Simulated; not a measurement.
# NiTeS: the cost of one run

Program: an electronic-structure code. Level of theory: DFT PBE+D3(BJ), scalar-relativistic, plane waves, PAW. These are calculated values, not measurements.

3 further runs of the same task are left out: 1 that didn't finish, 2 set aside as unsound or not needed.

## 1. The starting structure

The structure is trigonal, space group P3m1 (No. 156). The conventional cell has a = 3.190 Å, b = 3.190 Å, c = 32.000 Å, α = 90.00°, β = 90.00°, γ = 120.00°. Ni (site symmetry 3m) has 3 S at 2.37 Å and 3 Te at 2.37 Å as nearest neighbours. Around S (site symmetry 3m) lie 3 Ni at 2.37 Å. Around Te (site symmetry 3m) lie 3 Ni at 2.37 Å.

Coordinates:

```
Ni S Te
1.0
     3.19009    0.00000    0.00000
    -1.59504    2.76270    0.00000
     0.00000    0.00000   32.00000
Ni S Te
1 1 1
Cartesian
  0.0000 0.0000 16.0000
  0.0000 1.8418 17.4975
  0.0000 1.8418 14.5025
```

## 6. Plan of the scan

Atoms count from 1 in the order of the input.

The upper layer of a bilayer is slid over the lower one; relaxed at each slide: nothing; the origin of the map has Te6 above S2; the distance between the facing planes is held at 3.39 Å.

The axes are (1) slide of the upper layer along the first cell vector, from Te6 above S2: 6 values from 0.000 to 0.833, periodic; (2) slide of the upper layer along the second cell vector, from Te6 above S2: 6 values from 0.000 to 0.833, periodic.

Nothing else is relaxed. Points are written as (first, second).

The two vectors of the plane (Å): (3.447, 0.000, 0.000); (-1.724, 2.985, 0.000).

(The set-up runs are not shown.)

## 7. The run at (0/6, 0/6) of the map's two axes

Contents of input.yaml:

```yaml
crystal:
  lattice:
    - [3.4471019936, 0.0, 0.0]
    - [-1.7235509968, 2.9852778959, 0.0]
    - [0.0, 0.0, 22.996861781]
  atoms:
    - { symbol: Ni, position: [0.0, 0.0, 0.2692976809] }
    - { symbol: S, position: [0.3333333333, 0.6666666667, 0.3151921753] }
    - { symbol: Te, position: [0.3333333333, 0.6666666667, 0.1956788732] }
    - { symbol: Ni, position: [0.0, 0.0, 0.5362224009] }
    - { symbol: S, position: [0.3333333333, 0.6666666667, 0.5821168953] }
    - { symbol: Te, position: [0.3333333333, 0.6666666667, 0.4626035931] }
basis:
  ecutwfc: 420
kpoints:
  mp_grid: { grid: [12, 12, 1] }
hamiltonian:
  xc: pbe
  dispersion: d3bj
scf:
  occupations: { method: gaussian, width: 0.1 }
output:
  forces: true
  eigenvalues: true
efield:
  axis: 3
  dipole_correction: true
  ramp_width: 0.04
```

The run is started by

```
dft run input.yaml --threads 1 --pin off --max-ram 3072MiB --backend cpu --events-out ev --progress --plain --runs-dir out
```

**Question.** How long does this run take on 1 thread of Intel Xeon Platinum 8259CL at 2.50GHz (Skylake/Cascade Lake), shared host, and how much memory does it need?

About 32 s, with a peak of 0.56 GiB.
